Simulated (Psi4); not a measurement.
# CAM-B3LYP/def2-SVP (core potential) run of SnH3Cl (SMILES [Cl][SnH3])

Aim: the vertical singlet–triplet gap of SnH3Cl at CAM-B3LYP/def2-SVP (core potential), from 2 runs. 

The results are computed with Psi4 1.11.

1 further run of the same task is left out (it didn't finish).

### 1 Starting point

The species is SnH3Cl (5 atoms), meant as a singlet with charge 0. As SMILES, `[Cl][SnH3]`. The shape is that of a PBE0-D4/def2-TZVP optimisation.

Bond lengths: Cl1–Sn2 2.334 Å, Sn2–H3 1.700 Å, Sn2–H4 1.700 Å, Sn2–H5 1.700 Å. Angles: Cl1–Sn2–H3 106.1°, Cl1–Sn2–H4 106.1°, Cl1–Sn2–H5 106.1°, H3–Sn2–H4 112.7°, H3–Sn2–H5 112.7°, H4–Sn2–H5 112.7°.

### 2 Energy and gradient at CAM-B3LYP/def2-SVP (core potential)

Contents of clh3sn.in:

```
memory 1.6 GB

molecule {
  0 1
  Cl
  Sn 1 r2
  H 2 r3 1 a3
  H 2 r4 3 a4 1 d4
  H 2 r5 3 a5 4 d5

  r2 = 2.333742
  r3 = 1.700008
  a3 = 106.05414
  r4 = 1.700058
  a4 = 112.6596
  d4 = 115.59198
  r5 = 1.699993
  a5 = 112.66156
  d5 = 128.81151
  units angstrom
  symmetry c1
}

set basis def2-SVP
set puream true
set e_convergence 1e-09
set d_convergence 1e-08
set scf_type pk
set dft_radial_points 99
set dft_spherical_points 590

e_tot, wfn = gradient("cam-b3lyp", return_wfn=True)
print_variables()
```

Run with:

```console
$ psi4 clh3sn.in clh3sn.out -n 1
```

clh3sn.out, cut to the lines that bear on the results:

```text
[...]
    !!!  WARNING: ECP capability is in beta. Please check occupations closely.  !!!
[...]
  Running in c1 symmetry.
[...]
  Nuclear repulsion =  114.226510920853656
[...]
  Multiplicity = 1
[...]
  Nalpha       = 21
  Nbeta        = 21
[...]
    Number of basis functions: 59
[...]
   @RKS iter   1:  -676.12770711360736   -1.47736e+00   4.01784e-03 ADIIS/DIIS
[...]
   @RKS iter  10:  -676.15667889964016   -1.25056e-12   1.91700e-09 DIIS
[...]
    Orbital Energies [Eh]
    ---------------------
    Doubly Occupied:
       1A   -101.545816     2A     -9.500544     3A     -7.268562
       4A     -7.261619     5A     -7.261619     6A     -5.205252
       7A     -3.550991     8A     -3.545860     9A     -3.545860
      10A     -1.133357    11A     -1.127835    12A     -1.127834
      13A     -1.122978    14A     -1.122978    15A     -0.865784
      16A     -0.604840    17A     -0.418969    18A     -0.418963
      19A     -0.411259    20A     -0.356779    21A     -0.356777
[...]
  @RKS Final Energy:  -676.15667889964016
   => Energetics <=
    Nuclear Repulsion Energy =            114.2265109208536558
    One-Electron Energy =               -1241.1783543046733485
    Two-Electron Energy =                 486.1841083036492819
    DFT Exchange-Correlation Energy =     -35.3889438194696808
    Empirical Dispersion Energy =           0.0000000000000000
    VV10 Nonlocal Energy =                  0.0000000000000000
    Total Energy =                       -676.1566788996401556
[...]
 Multipole Moments:
 ------------------------------------------------------------------------------------
     Multipole            Electronic (a.u.)      Nuclear  (a.u.)        Total (a.u.)
 ------------------------------------------------------------------------------------
 L = 1.  Multiply by 2.5417464519 to convert [e a0] to [Debye]
 Dipole X            :          0.0002446           -0.0001769            0.0000677
 Dipole Y            :          0.0000311           -0.0000261            0.0000050
 Dipole Z            :         32.9726487          -31.9996091            0.9730396
 Magnitude           :                                                    0.9730396
[...]
  -Total Gradient:
     Atom            X                  Y                   Z
    ------   -----------------  -----------------  -----------------
       1       -0.000001102048    -0.000000336343     0.007391712617
       2        0.000017197627    -0.000003467598    -0.004820473652
       3       -0.000000304319     0.000779714963    -0.000859790935
       4        0.000663014816    -0.000383949053    -0.000856060916
       5       -0.000679069974    -0.000391843291    -0.000859924108
[...]
```

Wall time 14 s (1 thread of AMD EPYC 7R43 (Zen 3), shared host); peak memory 0.66 GiB.

### 3 The triplet: the energy at UCAM-B3LYP/def2-SVP (core potential)

Contents of input.in:

```
memory 1600 mb

molecule m {
  0 3
  Cl    -1.839400     0.332400     1.029900
  Sn     0.168900    -0.044500    -0.097500
  H     -0.120500     0.362900    -1.722400
  H      0.522700    -1.694200     0.111100
  H      1.318200     0.969900     0.637400
  symmetry c1
  no_reorient
  no_com
}

set {
  basis                def2-SVP
  reference            uks
  puream               true
  e_convergence        1e-09
  d_convergence        1e-08
  scf_type             pk
  dft_radial_points    99
  dft_spherical_points 590
  maxiter              200
}

e_tot, wfn = energy('cam-b3lyp', return_wfn=True)
oeprop(wfn, 'QUADRUPOLE', 'WIBERG_LOWDIN_INDICES', 'MULLIKEN_CHARGES')
```

Run with:

```console
$ psi4 input.in input.out -n 1
```

input.out, cut to the lines that bear on the results:

```text
[...]
    !!!  WARNING: ECP capability is in beta. Please check occupations closely.  !!!
[...]
  Running in c1 symmetry.
[...]
  Nuclear repulsion =  114.226496944951634
[...]
  Multiplicity = 3
[...]
  Nalpha       = 22
  Nbeta        = 20
[...]
    Number of basis functions: 59
[...]
   @UKS iter   1:  -675.87561424123464   -1.29494e+00   4.59003e-03 ADIIS/DIIS
[...]
   @UKS iter  68:  -675.92833500450433   -1.43245e-11   6.37441e-09 DIIS
[...]
   @S^2 Observed:                2.007456561E+00
[...]
  @UKS Final Energy:  -675.92833500450433
   => Energetics <=
    Nuclear Repulsion Energy =            114.2264969449516343
    One-Electron Energy =               -1240.4116803836000145
    Two-Electron Energy =                 485.6114265267627843
    DFT Exchange-Correlation Energy =     -35.3545780926185671
    Empirical Dispersion Energy =           0.0000000000000000
    VV10 Nonlocal Energy =                  0.0000000000000000
    Total Energy =                       -675.9283350045042198
[...]
 Multipole Moments:
 ------------------------------------------------------------------------------------
     Multipole            Electronic (a.u.)      Nuclear  (a.u.)        Total (a.u.)
 ------------------------------------------------------------------------------------
 L = 1.  Multiply by 2.5417464519 to convert [e a0] to [Debye]
 Dipole X            :         48.3650694          -48.8184288           -0.4533594
 Dipole Y            :         -8.2021809            8.1454755           -0.0567054
 Dipole Z            :        -26.9034354           27.1920251            0.2885897
 Magnitude           :                                                    0.5404020
 L = 2.  Multiply by 1.3450342976 to convert [e a0^2] to [Debye ang]
 Quadrupole XX       :       -245.4792279          214.8733117          -30.6059162
 Quadrupole XY       :         36.2034844          -36.4612869           -0.2578025
[...]
  Mulliken Charges: (a.u.)
   Center  Symbol    Alpha    Beta     Spin     Total
       1    CL     8.87261  8.01256  0.86006  0.11483
       2    SN    11.39879 10.60911  0.78968 -0.00790
       3     H     0.55552  0.49823  0.05730 -0.05375
       4     H     0.61860  0.38000  0.23860  0.00140
       5     H     0.55447  0.50010  0.05437 -0.05458
   Total alpha = 22.00000, Total beta = 20.00000, Total charge =  0.00000
  Wiberg Bond Indices using Orthogonal Lowdin Orbitals:
  Total Bond Index:
[...]
```

It took 72 s on 1 thread of AMD EPYC 7R43 (Zen 3), shared host; peak memory 0.66 GiB.

### 4 Results

Level: CAM-B3LYP/def2-SVP (core potential).

| quantity | value |
| --- | --- |
| singlet: total energy | -676.15668 Eh |
| singlet: dipole moment | 2.47 D |
| singlet: HOMO energy | -9.71 eV |
| singlet: LUMO energy | 0.40 eV |
| singlet: HOMO–LUMO gap | 10.11 eV |
| singlet: largest force on an atom | 0.380 eV/Å |
| triplet: total energy | -675.92834 Eh |
| triplet: dipole moment | 1.37 D |
| triplet: HOMO energy (highest over α and β) | -3.74 eV |
| triplet: ⟨S²⟩ | 2.007 |
| vertical energy of the triplet above the singlet | 6.214 eV |

What this shows: At this shape the triplet lies 6.21 eV (143 kcal/mol) above the singlet. The largest force (singlet) is 0.38 eV/Å: the shape isn't a stationary point for this species at this level.
